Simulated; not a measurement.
# BeBr3: a trial structure relaxed

Aim: relax BeBr3 from this start, Cu3Au (L1_2) type (Pm-3m, No. 221), and see where it ends.

Program: an electronic-structure code. Level of theory: DFT PBE, scalar-relativistic, plane waves, PAW. These are calculated values, not measurements.

## Step 1: The starting structure

Symmetry: Pm-3m, No. 221, cubic system. The conventional cell has a = 4.553 Å, b = 4.553 Å, c = 4.553 Å, α = 90.00°, β = 90.00°, γ = 90.00°. Around Be (site symmetry m-3m) lie 12 Br at 3.22 Å. Around Br (site symmetry 4/mmm) lie 4 Be at 3.22 Å and 8 Br at 3.22 Å.

As a file:

```cif
data_structure
_symmetry_space_group_name_H-M 'Pm-3m'
_symmetry_Int_Tables_number 221
_cell_length_a 4.5525
_cell_length_b 4.5525
_cell_length_c 4.5525
_cell_angle_alpha 90.000
_cell_angle_beta 90.000
_cell_angle_gamma 90.000
_cell_volume 94.35
loop_
_atom_site_label
_atom_site_type_symbol
_atom_site_symmetry_multiplicity
_atom_site_Wyckoff_symbol
_atom_site_fract_x
_atom_site_fract_y
_atom_site_fract_z
_atom_site_occupancy
Be1 Be 1 a 0.00000 0.00000 0.00000 1
Br1 Br 3 c 0.00000 0.50000 0.50000 1
```

## Step 2: A first look at the start

File input.yaml:

```yaml
crystal:
  lattice:
    - [4.5525083427, 0.0, 0.0]
    - [0.0, 4.5525083427, 0.0]
    - [0.0, 0.0, 4.5525083427]
  atoms:
    - { symbol: Be, position: [0.0, 0.0, 0.0] }
    - { symbol: Br, position: [0.0, 0.5, 0.5] }
    - { symbol: Br, position: [0.5, 0.0, 0.5] }
    - { symbol: Br, position: [0.5, 0.5, 0.0] }
basis:
  ecutwfc: 420
kpoints:
  mp_grid: { grid: [4, 4, 4] }
hamiltonian:
  xc: pbe
scf:
  occupations: { method: gaussian, width: 0.1 }
  lower_state_search: "off"
output:
  forces: true
  stress: true
  eigenvalues: true
```

Command:

```
dft run input.yaml --threads 1 --pin off --max-ram 2560MiB --backend cpu --events-out ev --progress --plain --runs-dir out
```

The log of the run, cut to the lines that bear on the results:

```text
[...]
SCF converged after 9 iterations
Free energy (F): -8438.944557 eV
[...]
E sigma→0 (E₀):  -8438.923502 eV
Entropy (-TS):   -0.042109 eV (-10.527 meV/atom)
Fermi energy:    4.598969 eV
[...]
--- Forces (eV/Å), atoms counted from 1 ---
  atom   1  Be     0.00000000     0.00000000    -0.00000000
  atom   2  Br     0.00000000     0.00000000     0.00000000
  atom   3  Br    -0.00000000    -0.00000000     0.00000000
  atom   4  Br     0.00000000     0.00000000    -0.00000000
[...]
--- Stress (GPa, compression-positive) ---
        0.778241      -0.000000       0.000000
        0.000000       0.778241       0.000000
        0.000000       0.000000       0.778241
  P = ⅓ Tr σ = 0.7782 GPa (7.782 kbar)
--- Band table (eV; the first three rows and the last of 10) ---
  k-point 0: bands = ["-11.0086", "-9.0193", "-9.0193", "0.2049", "0.2049", "0.2049", "3.1750", "3.1750", "3.1750", "3.2494", "4.5431", "4.5431", "4.5431", "9.2378", "9.2378", "9.2378"]
[...]
```

It took 1.3 s on 1 thread of Intel Xeon Platinum 8259CL at 2.50GHz (Skylake/Cascade Lake), shared host; peak memory 0.37 GiB.

Read-out: pressure 0.8 GPa, largest force 0.00 eV/Å, gap on this mesh none (metal). The gap decides the next run's mesh: 10×10×10 points.

## Step 3: The relaxation

input.yaml, as its differences from that of step 2:

```diff
@@ -13,3 +13,3 @@
 kpoints:
-  mp_grid: { grid: [4, 4, 4] }
+  mp_grid: { grid: [10, 10, 10] }
 hamiltonian:
@@ -18,3 +18,2 @@
   occupations: { method: gaussian, width: 0.1 }
-  lower_state_search: "off"
 output:
@@ -23 +22,6 @@
   eigenvalues: true
+relax:
+  adjacent_minimum: "off"
+  f_tol: 0.01
+  max_steps: 80
+  cell: { stress_tol: 0.05 }
```

Command:

```
dft run input.yaml --threads 1 --pin off --max-ram 2560MiB --backend cpu --events-out ev --progress --plain --runs-dir out
```

The log of the run, cut to the lines that bear on the results:

```text
Warning: RAYON_NUM_THREADS=1 ignored (pool sized by the plan → 1); use --threads N
[...]
Pseudopotentials: kind: paw
Pseudopotential: Be, paw, valence charge 2, recommended cutoff 420 eV (normal), Be.paw
Pseudopotential: Br, paw, valence charge 7, recommended cutoff 420 eV (normal), Br.paw
Functional definition: PBE
[...]
Crystal: 4 atoms, lattice volume = 94.352 Å³
Basis set: ecut = 420 eV, 1839 PW (Γ), exchange–correlation on 64×64×64 points (8 copies of the dense FFT grid, shifted against one another)
Bands: 16, of which v1, the nominal top of the filled ones, is band 12 counted from 1 (11 counted from 0)
Symmetry: 48 space group operations
Space group: Pm-3m (ITA 221), of the structure as read, at distance tolerance 4.6e-5 Å
k-points: 56 of 1000
[...]
SCF iter   1: F=—  HF=-8438.934588 eV  |F-HF|=—  |Δ(HF+E_count)|=         —  Δρ=4.51e-3  dr2=4.29e-2  ethr=1.77e-3  ⟨swp⟩=7.8  Hψ=5508  notcnv=0
[...]
       -0.000000      -0.000000      -0.003931
  P = ⅓ Tr σ = -0.0039 GPa (-0.039 kbar)
--- Band table (eV; the first three rows and the last of 56) ---
  k-point 0: bands = ["-11.1660", "-9.2863", "-9.2863", "0.0498", "0.0498", "0.0498", "2.9283", "2.9283", "2.9283", "3.0209", "4.2292", "4.2292", "4.2292", "8.9318", "8.9318", "8.9318"]
[...]
--- Relaxed structure (3 steps of the walk, 3 accepted, 1 SCFs on fresh bases) ---
  F+E_penalty+E_count = -8438.93195712 eV   max|allowed force component| = 2.373e-30 eV/Å   (the final SCF, on the basis selected at the relaxed cell)
  cell:  # Å, volume = 96.6142 Å³
    - [4.588601675694514, -1.283953296258157e-34, 0.0]
    - [-1.283953296258157e-34, 4.588601675694514, 4.012354050806741e-36]
    - [0.0, 4.012354050806741e-36, 4.588601675694514]
  atoms:
    - { symbol: Be, position: [1.542362816349436e-36, -5.205474505185716e-36, -1.6525315889378268e-37] }
    - { symbol: Br, position: [-2.8643880875116206e-36, 0.5, 0.5] }
    - { symbol: Br, position: [0.5, 4.0487023929260313e-36, 0.5] }
    - { symbol: Br, position: [0.5, 0.5, 5.50843862975268e-38] }
```

Run time: 21 s. Hardware: 1 thread of Intel Xeon Platinum 8259CL at 2.50GHz (Skylake/Cascade Lake), shared host; peak memory 0.45 GiB.

The steps of the relaxation:

```
step  E - E(step 1) (eV/cell)  largest force component (eV/Å)  pressure (GPa)  volume (Å³)
   1                   0.0000                          0.0000            0.80        94.35
   2                  -0.0053                          0.0000           -0.06        96.80
   3                  -0.0053                          0.0000            0.00        96.61
   4                  -0.0055                          0.0000            0.00        96.61
```

Step 1 is the start. Step 4 repeats the geometry before it on a plane-wave basis chosen anew for that cell, so its energy need not be comparable with the rows above.

|  | before | after | change |
| --- | --- | --- | --- |
| a (Å) | 4.553 | 4.589 | +0.8 % |
| b (Å) | 4.553 | 4.589 | +0.8 % |
| c (Å) | 4.553 | 4.589 | +0.8 % |
| volume (Å³/atom) | 23.59 | 24.15 | +2.4 % |
| shortest distance (Å) | 3.219 | 3.245 | +0.8 % |
| space group (0.01 Å) | Pm-3m | Pm-3m | same |

The run keeps the 48 symmetry operations of the start, so it could not have lowered the symmetry.

## Step 4: Changing settings: ecutwfc 300 eV, ecutrho_ratio 6, occupations.width 0.15

File input.yaml:

```yaml
crystal:
  lattice:
    - [4.5886016757, 0.0, 0.0]
    - [0.0, 4.5886016757, 0.0]
    - [0.0, 0.0, 4.5886016757]
  atoms:
    - { symbol: Be, position: [0.0, 0.0, 0.0] }
    - { symbol: Br, position: [0.0, 0.5, 0.5] }
    - { symbol: Br, position: [0.5, 0.0, 0.5] }
    - { symbol: Br, position: [0.5, 0.5, 0.0] }
basis:
  ecutwfc: "300 eV"
  ecutrho_ratio: 6
kpoints:
  mp_grid: { grid: [10, 10, 10] }
hamiltonian:
  xc: pbe
scf:
  occupations: { method: gaussian, width: 0.15 }
output:
  forces: true
  eigenvalues: true
  stress: true
```

Command:

```
dft run input.yaml --threads 1 --pin off --max-ram 2560MiB --backend cpu --events-out ev --progress --plain --runs-dir out
```

The log of the run, cut to the lines that bear on the results:

```text
Warning: basis.ecutwfc = 300 eV is below the records' recommended 420 eV, and the density's cutoff is lower with it unless basis.ecutrho_ratio is high enough to keep the records' density cutoff: compare with a run at a higher cutoff
Warning: RAYON_NUM_THREADS=1 ignored (pool sized by the plan → 1); use --threads N
[...]
[... 4 set-up lines as earlier in the session ...]
[...]
Crystal: 4 atoms, lattice volume = 96.614 Å³
Basis set: ecut = 300 eV, 1141 PW (Γ), exchange–correlation on 64×64×64 points (8 copies of the dense FFT grid, shifted against one another)
Bands: 16, of which v1, the nominal top of the filled ones, is band 12 counted from 1 (11 counted from 0)
[... 2 set-up lines as earlier in the session ...]
k-points: 56 of 1000
[...]
SCF iter   1: F=—  HF=-8438.888761 eV  |F-HF|=—  |Δ(HF+E_count)|=         —  Δρ=4.80e-3  dr2=5.44e-2  ethr=1.77e-3  ⟨swp⟩=7.4  Hψ=5218  notcnv=0
[...]
SCF iter   6: F=-8438.879044 eV  HF=-8438.879044 eV  |F-HF|=2.10e-8  |Δ(HF+E_count)|=   2.11e-7  Δρ=3.79e-6  dr2=2.06e-8  ethr=4.35e-10  ⟨swp⟩=6.8  Hψ=4665  notcnv=0
[...]
SCF converged after 6 iterations
Free energy (F): -8438.879044 eV
[...]
E sigma→0 (E₀):  -8438.841283 eV
Entropy (-TS):   -0.075520 eV (-18.880 meV/atom)
Fermi energy:    4.268099 eV
[...]
--- Forces (eV/Å), atoms counted from 1 ---
  atom   1  Be    -0.00000000    -0.00000000    -0.00000000
  atom   2  Br     0.00000000     0.00000000     0.00000000
  atom   3  Br    -0.00000000    -0.00000000    -0.00000000
  atom   4  Br     0.00000000    -0.00000000    -0.00000000
[...]
--- Stress (GPa, compression-positive) ---
        0.088470       0.000000       0.000000
        0.000000       0.088470       0.000000
        0.000000      -0.000000       0.088470
  P = ⅓ Tr σ = 0.0885 GPa (0.885 kbar)
--- Band table (eV; the first three rows and the last of 56) ---
  k-point 0: bands = ["-11.1571", "-9.2747", "-9.2747", "0.0508", "0.0508", "0.0508", "2.9297", "2.9297", "2.9297", "3.0224", "4.2295", "4.2295", "4.2295", "8.9350", "8.9350", "8.9350"]
[...]
```

Wall time 2.7 s (1 thread of Intel Xeon Platinum 8259CL at 2.50GHz (Skylake/Cascade Lake), shared host); peak memory 0.39 GiB.

```csv
run,ending,energy change,pressure (GPa),gap (eV),force (eV/Å),cycles,time
step 3,converged,0,0.0,0.00,0.00,-,21 s
variant,converged,+18.3 meV/atom (σ→0),0.1,0.00,0.00,6,2.7 s
```

Changing the cutoff and smearing moves the energy by +18.3 meV/atom (σ→0 values). More than one kind of setting changed, and this run alone doesn't tell their shares apart. The log warns that the cutoff is under what these potentials recommend, so the shift holds truncation error. These settings are too coarse to quote as the system's properties.

## Step 5: Results

Formation energies count from the elements, computed with the same settings in runs not shown here.

| quantity | value |
| --- | --- |
| cell | a = 4.589 Å, b = 4.589 Å, c = 4.589 Å, α = 90.00°, β = 90.00°, γ = 90.00° |
| space group | Pm-3m (No. 221) |
| volume | 24.15 Å³/atom |
| gap on the mesh | none (metal) |
| formation energy from the elements | +0.849 eV/atom |

The space group stayed Pm-3m, and from the first guess the volume went from 23.59 to 24.15 Å³/atom. The formation energy of +0.85 eV/atom is positive, so the elements lie lower than this structure; another structure of the compound can lie lower. The final runs have no spin polarisation, so no magnetic state was tried and one may lie lower.
